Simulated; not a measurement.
# HgTe: band gap under strain, part 2 of 2

Plane waves, PAW. Earlier steps stand in the parts before.

## Step 6: -5.3 % biaxial strain in x and y, z held: r2SCAN

Input file input.yaml:

```yaml
crystal:
  lattice:
    - [0.0, 3.1145036049, 3.2891578888]
    - [3.1145036049, 0.0, 3.2891578888]
    - [3.1145036049, 3.1145036049, 0.0]
  atoms:
    - { symbol: Hg, position: [0.0, 0.0, 0.0] }
    - { symbol: Te, position: [0.25, 0.25, 0.25] }
kpoints:
  mp_grid: { grid: [6, 6, 6] }
  band_path:
    path:
      - [0.0, 0.0, 0.0]
      - [-0.5, -0.5, 0.0]
      - [-0.375, -0.375, 0.25]
      - [-0.375, 0.0, 0.375]
      - [0.0, 0.0, 0.5]
      - [-0.5, -0.25, 0.25]
      - [-0.027018, -0.027018, 0.0]
    npoints: 1
hamiltonian:
  xc: r2scan
scf:
  occupations: { method: fermi_dirac, width: 0.02 }
  n_extra_bands: 4
output:
  forces: true
  stress: true
  eigenvalues: true
```

Command:

```bash
dft run input.yaml --threads 4 --pin off --max-ram 3686MiB --backend cpu --events-out ev --progress --plain --runs-dir out
```

The log of the run (excerpt; [...] marks lines left out):

```text
Warning: RAYON_NUM_THREADS=4 ignored (pool sized by the plan → 4); use --threads N
scf.n_extra_bands = 4 over 18 filled bands (N_el = 36.0): the run solves 22 bands
[...]
Pseudopotentials: kind: paw
Pseudopotential: Hg, paw, valence charge 20, recommended cutoff 500 eV (meta_gga), Hg.paw
Pseudopotential: Te, paw, valence charge 16, recommended cutoff 500 eV (meta_gga), Te.paw
Functional definition: r2SCAN
[...]
Crystal: 2 atoms, lattice volume = 63.811 Å³
Basis set: ecut = 500 eV, 1583 PW (Γ), exchange–correlation on 144×144×144 points (64 copies of the dense FFT grid, shifted against one another)
Bands: 22, of which v1, the nominal top of the filled ones, is band 18 counted from 1 (17 counted from 0)
Symmetry: 8 space group operations
Space group: I-4m2 (ITA 119), of the structure as read, at distance tolerance 4.0e-5 Å
k-points: 30 of 216 (time reversal used)
[...]
SCF iter   1: F=—  HF=-20822.911627 eV  |F-HF|=—  |Δ(HF+E_count)|=         —  Δρ=6.06e-3  dr2=1.88e-2  dr2_τ=1.62e-2  ethr=1.77e-3  ⟨swp⟩=6.3  Hψ=3188  notcnv=0
[...]
SCF iter   6: F=-20822.913659 eV  HF=-20822.913659 eV  |F-HF|=1.27e-8  |Δ(HF+E_count)|=   6.92e-8  Δρ=5.82e-6  dr2=1.11e-8  dr2_τ=2.99e-9  ethr=2.78e-10  ⟨swp⟩=7.0  Hψ=2952  notcnv=0
[...]
NSCF: frozen V_eff on 7 k-points
SCF converged after 6 iterations
Free energy (F): -20822.913659 eV
[...]
E sigma→0 (E₀):  -20822.913530 eV
Entropy (-TS):   -0.000257 eV (-0.128 meV/atom)
Fermi energy:    9.530275 eV
[...]
--- Forces (eV/Å), atoms counted from 1 ---
  atom   1  Hg    -0.00000000    -0.00000000    -0.00000000
  atom   2  Te     0.00000000     0.00000000     0.00000000
[...]
--- Stress (GPa, compression-positive) ---
        5.846211       0.000000      -0.000000
        0.000000       5.846211      -0.000000
       -0.000000      -0.000000       5.166922
  P = ⅓ Tr σ = 5.6198 GPa (56.198 kbar)
--- Band table (eV; the first three rows and the last of 30) ---
[... band rows left out ...]
[...]
```

It took 2.6 s on 4 threads of Intel Xeon Platinum 8488C (Sapphire Rapids), shared host; peak memory 0.63 GiB.

r2SCAN leaves no gap to speak of (0.000 eV).

Stress along x, y, z: 5.85, 5.85, 5.17 GPa (compression positive).

## Step 7: -5.3 % biaxial strain in x and y, z held: HSE06

Changes to input.yaml since step 6:

```diff
@@ -9,3 +9,3 @@
 kpoints:
-  mp_grid: { grid: [6, 6, 6] }
+  mp_grid: { grid: [4, 4, 4] }
   band_path:
@@ -21,3 +21,3 @@
 hamiltonian:
-  xc: r2scan
+  xc: hse06
 scf:
```

Command:

```bash
dft run input.yaml --threads 4 --pin off --max-ram 3686MiB --backend cpu --events-out ev --progress --plain --runs-dir out
```

The log of the run (excerpt; [...] marks lines left out):

```text
Warning: output.stress: scf.convergence.dr2_threshold = 1e-7 eV (the SCF's general default) is looser than the 2e-10 eV advised for a printed stress (1e-10 eV for each atom of the cell: 2). What an SCF threshold leaves in a stress goes as its square root, and in the free energy as the [...]
Warning: output.stress: scf.exx.energy_threshold = 1e-6 eV is looser than the 2e-8 eV advised for a stress under a hybrid functional (1e-8 eV for each atom of the cell: 2). Every SCF of the exchange loop can meet its threshold on dr2 while the loop round them stops early: no threshold on [...]
Warning: RAYON_NUM_THREADS=4 ignored (pool sized by the plan → 4); use --threads N
scf.n_extra_bands = 4 over 18 filled bands (N_el = 36.0): the run solves 22 bands
[...]
[... 4 set-up lines as earlier in the session ...]
[...]
Crystal: 2 atoms, lattice volume = 63.811 Å³
Basis set: ecut = 420 eV, 1267 PW (Γ), exchange–correlation on 64×64×60 points (8 copies of the dense FFT grid, shifted against one another)
[...]
hybrid outer 1: dexx = +1.320e-2 eV, tail = 9.89e-5 eV
[...]
Frozen-core exchange: fock
[...]
SCF iter   4: F=-20801.365961 eV  HF=-20801.365961 eV  |F-HF|=5.38e-10  |Δ(HF+E_count)|=   5.57e-9  Δρ=1.61e-6  dr2=4.21e-10  ethr=4.22e-11  ⟨swp⟩=3.5  Hψ=726  notcnv=0  defer=2
[...]
hybrid outer 2: dexx = +6.949e-7 eV, tail = 2.31e-8 eV, Δε = 5.19e-3 eV (about 1.32e-4 eV left of the loop's levels)
NSCF: frozen V_eff on 7 k-points
hybrid SCF converged: 2 outer / 9 inner (+7 warm-up), last move |dexx| = 6.95e-7 eV, tail = 2.31e-8 eV
Stability not checked: this state was not tested for a lower state beside it, because the functional holds exact exchange (a hybrid, or Hartree-Fock), whose exchange loop this test does not read (fock_operator; see scf.lower_state_search)
Free energy (F): -20801.365961 eV
Frozen-core exchange: fock
[...]
E sigma→0 (E₀):  -20801.365807 eV
Entropy (-TS):   -0.000308 eV (-0.154 meV/atom)
Fermi energy:    9.399498 eV
[...]
--- Forces (eV/Å), atoms counted from 1 ---
  atom   1  Hg    -0.00000000    -0.00000000    -0.00000000
  atom   2  Te     0.00000000     0.00000000    -0.00000000
[...]
--- Stress (GPa, compression-positive) ---
        5.923383       0.000000      -0.000000
       -0.000000       5.923383      -0.000000
       -0.000000      -0.000000       5.024576
  P = ⅓ Tr σ = 5.6238 GPa (56.238 kbar)
--- Band table (eV; the first three rows and the last of 13) ---
[... band rows left out ...]
[...]
```

Run time: 22 s. Hardware: 4 threads of Intel Xeon Platinum 8488C (Sapphire Rapids), shared host; peak memory 1 GiB.

Gap with HSE06: 0.12 eV, direct (Γ).

## Step 8: +2.4 % strain along z alone: PBE

The symmetry is I-4m2 (No. 119, tetragonal); conventional cell a = 4.652 Å, c = 6.738 Å, 36.45 Å³ an atom. Near Hg stand 4 Te at 2.87 Å; near Te stand 4 Hg at 2.87 Å.

Input file input.yaml:

```yaml
crystal:
  lattice:
    - [0.0, 3.2891578888, 3.3690844255]
    - [3.2891578888, 0.0, 3.3690844255]
    - [3.2891578888, 3.2891578888, 0.0]
  atoms:
    - { symbol: Hg, position: [0.0, 0.0, 0.0] }
    - { symbol: Te, position: [0.25, 0.25, 0.25] }
kpoints:
  mp_grid: { grid: [6, 6, 6] }
  band_path:
    path:
      - [0.0, 0.0, 0.0]
      - [-0.5, -0.5, 0.0]
      - [-0.375, -0.375, 0.25]
      - [-0.375, 0.0, 0.375]
      - [0.0, 0.0, 0.5]
      - [-0.5, -0.25, 0.25]
      - [-0.021159, -0.021159, 0.0]
    npoints: 1
hamiltonian:
  xc: pbe
scf:
  occupations: { method: fermi_dirac, width: 0.02 }
  n_extra_bands: 4
output:
  forces: true
  stress: true
  eigenvalues: true
```

Command:

```bash
dft run input.yaml --threads 4 --pin off --max-ram 3686MiB --backend cpu --events-out ev --progress --plain --runs-dir out
```

The log of the run (excerpt; [...] marks lines left out):

```text
Warning: RAYON_NUM_THREADS=4 ignored (pool sized by the plan → 4); use --threads N
scf.n_extra_bands = 4 over 18 filled bands (N_el = 36.0): the run solves 22 bands
[...]
[... 4 set-up lines as earlier in the session ...]
[...]
Crystal: 2 atoms, lattice volume = 72.897 Å³
Basis set: ecut = 420 eV, 1435 PW (Γ), exchange–correlation on 64×64×64 points (8 copies of the dense FFT grid, shifted against one another)
Bands: 22, of which v1, the nominal top of the filled ones, is band 18 counted from 1 (17 counted from 0)
[... 1 set-up line as earlier in the session ...]
Space group: I-4m2 (ITA 119), of the structure as read, at distance tolerance 4.2e-5 Å
k-points: 30 of 216 (time reversal used)
[...]
SCF iter   1: F=—  HF=-20793.737121 eV  |F-HF|=—  |Δ(HF+E_count)|=         —  Δρ=1.06e-3  dr2=1.84e-3  ethr=1.77e-3  ⟨swp⟩=6.3  Hψ=3156  notcnv=0
[...]
SCF iter   6: F=-20793.737418 eV  HF=-20793.737418 eV  |F-HF|=1.55e-8  |Δ(HF+E_count)|=   1.19e-6  Δρ=2.07e-6  dr2=4.42e-9  ethr=2.78e-10  ⟨swp⟩=7.0  Hψ=2870  notcnv=0
[...]
NSCF: frozen V_eff on 7 k-points
SCF converged after 6 iterations
Free energy (F): -20793.737418 eV
[...]
E sigma→0 (E₀):  -20793.737281 eV
Entropy (-TS):   -0.000274 eV (-0.137 meV/atom)
Fermi energy:    7.576776 eV
[...]
--- Forces (eV/Å), atoms counted from 1 ---
  atom   1  Hg     0.00000000     0.00000000    -0.00000000
  atom   2  Te    -0.00000000    -0.00000000     0.00000000
[...]
--- Stress (GPa, compression-positive) ---
        0.470170      -0.000000       0.000000
        0.000000       0.470170       0.000000
        0.000000       0.000000       0.130619
  P = ⅓ Tr σ = 0.3570 GPa (3.570 kbar)
--- Band table (eV; the first three rows and the last of 30) ---
[... band rows left out ...]
[...]
```

Run time: 1.4 s. Hardware: 4 threads of Intel Xeon Platinum 8488C (Sapphire Rapids), shared host; peak memory 0.46 GiB.

At the PBE level the bands overlap by 0.01 eV: a metal or semimetal.

Near the gap, in eV above the top of the last filled band v; c is the band after it:

| point | v−1 | v | c | c+1 |
| --- | --- | --- | --- | --- |
| Γ | -0.08 | 0.00 | 0.00 | 4.35 |
| X | -1.92 | -1.92 | 2.00 | 2.73 |
| U | -2.55 | -1.59 | 2.30 | 4.08 |
| K | -2.55 | -1.68 | 2.17 | 3.97 |
| L | -0.92 | -0.82 | 0.68 | 5.04 |
| W | -2.31 | -2.24 | 2.94 | 4.69 |

## Step 9: +2.4 % strain along z alone: r2SCAN

Changes to input.yaml since step 8:

```diff
@@ -21,3 +21,3 @@
 hamiltonian:
-  xc: pbe
+  xc: r2scan
 scf:
```

Command:

```bash
dft run input.yaml --threads 4 --pin off --max-ram 3686MiB --backend cpu --events-out ev --progress --plain --runs-dir out
```

The log of the run (excerpt; [...] marks lines left out):

```text
Warning: RAYON_NUM_THREADS=4 ignored (pool sized by the plan → 4); use --threads N
scf.n_extra_bands = 4 over 18 filled bands (N_el = 36.0): the run solves 22 bands
[...]
[... 4 set-up lines as earlier in the session ...]
[...]
Crystal: 2 atoms, lattice volume = 72.897 Å³
Basis set: ecut = 500 eV, 1857 PW (Γ), exchange–correlation on 144×144×144 points (64 copies of the dense FFT grid, shifted against one another)
Bands: 22, of which v1, the nominal top of the filled ones, is band 18 counted from 1 (17 counted from 0)
[... 2 set-up lines as earlier in the session ...]
k-points: 30 of 216 (time reversal used)
[...]
SCF iter   1: F=—  HF=-20823.027476 eV  |F-HF|=—  |Δ(HF+E_count)|=         —  Δρ=5.87e-3  dr2=2.05e-2  dr2_τ=1.54e-2  ethr=1.77e-3  ⟨swp⟩=6.4  Hψ=3177  notcnv=0
[...]
SCF iter   6: F=-20823.027349 eV  HF=-20823.027349 eV  |F-HF|=4.18e-9  |Δ(HF+E_count)|=   2.46e-7  Δρ=7.71e-6  dr2=2.20e-8  dr2_τ=2.42e-9  ethr=2.78e-10  ⟨swp⟩=6.6  Hψ=2943  notcnv=0
[...]
NSCF: frozen V_eff on 7 k-points
SCF converged after 6 iterations
Free energy (F): -20823.027349 eV
[...]
E sigma→0 (E₀):  -20823.027213 eV
Entropy (-TS):   -0.000272 eV (-0.136 meV/atom)
Fermi energy:    7.331764 eV
[...]
--- Forces (eV/Å), atoms counted from 1 ---
  atom   1  Hg     0.00000000    -0.00000000     0.00000000
  atom   2  Te    -0.00000000    -0.00000000    -0.00000000
[...]
--- Stress (GPa, compression-positive) ---
       -0.821409       0.000000       0.000000
        0.000000      -0.821409       0.000000
        0.000000       0.000000      -1.192017
  P = ⅓ Tr σ = -0.9449 GPa (-9.449 kbar)
--- Band table (eV; the first three rows and the last of 30) ---
[... band rows left out ...]
[...]
```

Run time: 2.8 s. Hardware: 4 threads of Intel Xeon Platinum 8488C (Sapphire Rapids), shared host; peak memory 0.64 GiB.

r2SCAN leaves no gap to speak of (0.000 eV).

Stress along x, y, z: -0.82, -0.82, -1.19 GPa (compression positive).

## Step 10: +2.4 % strain along z alone: HSE06

Changes to input.yaml since step 9:

```diff
@@ -9,3 +9,3 @@
 kpoints:
-  mp_grid: { grid: [6, 6, 6] }
+  mp_grid: { grid: [4, 4, 4] }
   band_path:
@@ -21,3 +21,3 @@
 hamiltonian:
-  xc: r2scan
+  xc: hse06
 scf:
```

Command:

```bash
dft run input.yaml --threads 4 --pin off --max-ram 3686MiB --backend cpu --events-out ev --progress --plain --runs-dir out
```

The log of the run (excerpt; [...] marks lines left out):

```text
Warning: output.stress: scf.convergence.dr2_threshold = 1e-7 eV (the SCF's general default) is looser than the 2e-10 eV advised for a printed stress (1e-10 eV for each atom of the cell: 2). What an SCF threshold leaves in a stress goes as its square root, and in the free energy as the [...]
Warning: output.stress: scf.exx.energy_threshold = 1e-6 eV is looser than the 2e-8 eV advised for a stress under a hybrid functional (1e-8 eV for each atom of the cell: 2). Every SCF of the exchange loop can meet its threshold on dr2 while the loop round them stops early: no threshold on [...]
Warning: RAYON_NUM_THREADS=4 ignored (pool sized by the plan → 4); use --threads N
scf.n_extra_bands = 4 over 18 filled bands (N_el = 36.0): the run solves 22 bands
[...]
[... 4 set-up lines as earlier in the session ...]
[...]
Crystal: 2 atoms, lattice volume = 72.897 Å³
Basis set: ecut = 420 eV, 1435 PW (Γ), exchange–correlation on 64×64×64 points (8 copies of the dense FFT grid, shifted against one another)
[...]
hybrid outer 1: dexx = +1.050e-2 eV, tail = 7.85e-5 eV
[...]
Frozen-core exchange: fock
[...]
SCF iter   4: F=-20801.489433 eV  HF=-20801.489433 eV  |F-HF|=3.78e-10  |Δ(HF+E_count)|=   6.42e-9  Δρ=1.84e-6  dr2=9.27e-10  ethr=4.56e-11  ⟨swp⟩=3.3  Hψ=755  notcnv=0  defer=1
[...]
hybrid outer 2: dexx = +3.878e-7 eV, tail = 2.13e-8 eV, Δε = 9.77e-4 eV (about 2.50e-5 eV left of the loop's levels)
NSCF: frozen V_eff on 7 k-points
hybrid SCF converged: 2 outer / 9 inner (+7 warm-up), last move |dexx| = 3.88e-7 eV, tail = 2.13e-8 eV
Stability not checked: this state was not tested for a lower state beside it, because the functional holds exact exchange (a hybrid, or Hartree-Fock), whose exchange loop this test does not read (fock_operator; see scf.lower_state_search)
Free energy (F): -20801.489433 eV
Frozen-core exchange: fock
[...]
E sigma→0 (E₀):  -20801.488991 eV
Entropy (-TS):   -0.000885 eV (-0.442 meV/atom)
Fermi energy:    7.165283 eV
[...]
--- Forces (eV/Å), atoms counted from 1 ---
  atom   1  Hg     0.00000000    -0.00000000     0.00000000
  atom   2  Te    -0.00000000     0.00000000     0.00000000
[...]
--- Stress (GPa, compression-positive) ---
       -0.659940       0.000000       0.000000
        0.000000      -0.659940       0.000000
       -0.000000       0.000000      -1.000055
  P = ⅓ Tr σ = -0.7733 GPa (-7.733 kbar)
--- Band table (eV; the first three rows and the last of 13) ---
[... band rows left out ...]
[...]
```

Wall time 23 s (4 threads of Intel Xeon Platinum 8488C (Sapphire Rapids), shared host); peak memory 1.1 GiB.

With HSE06 the filled and empty bands touch: the gap is zero within 0.02 eV.

## Step 11: What strain did

This closing draws on all 2 parts.

Least gap in eV (negative: overlap):

```
                                   state    PBE  r2SCAN  HSE06
         +2.4 % strain along [111] alone  -0.01    0.00   0.00
-5.3 % biaxial strain in x and y, z held  -0.03    0.00   0.12
             +2.4 % strain along z alone  -0.01    0.00   0.00
```

In words: Under -5.3 % biaxial strain in x and y, z held PBE gives no gap, or under 0.02 eV, while HSE06 has one. Spin-orbit coupling is left out of the table, though the cell holds Hg (Z = 80); in an element this heavy it can shift bands and gaps by tenths of an eV.
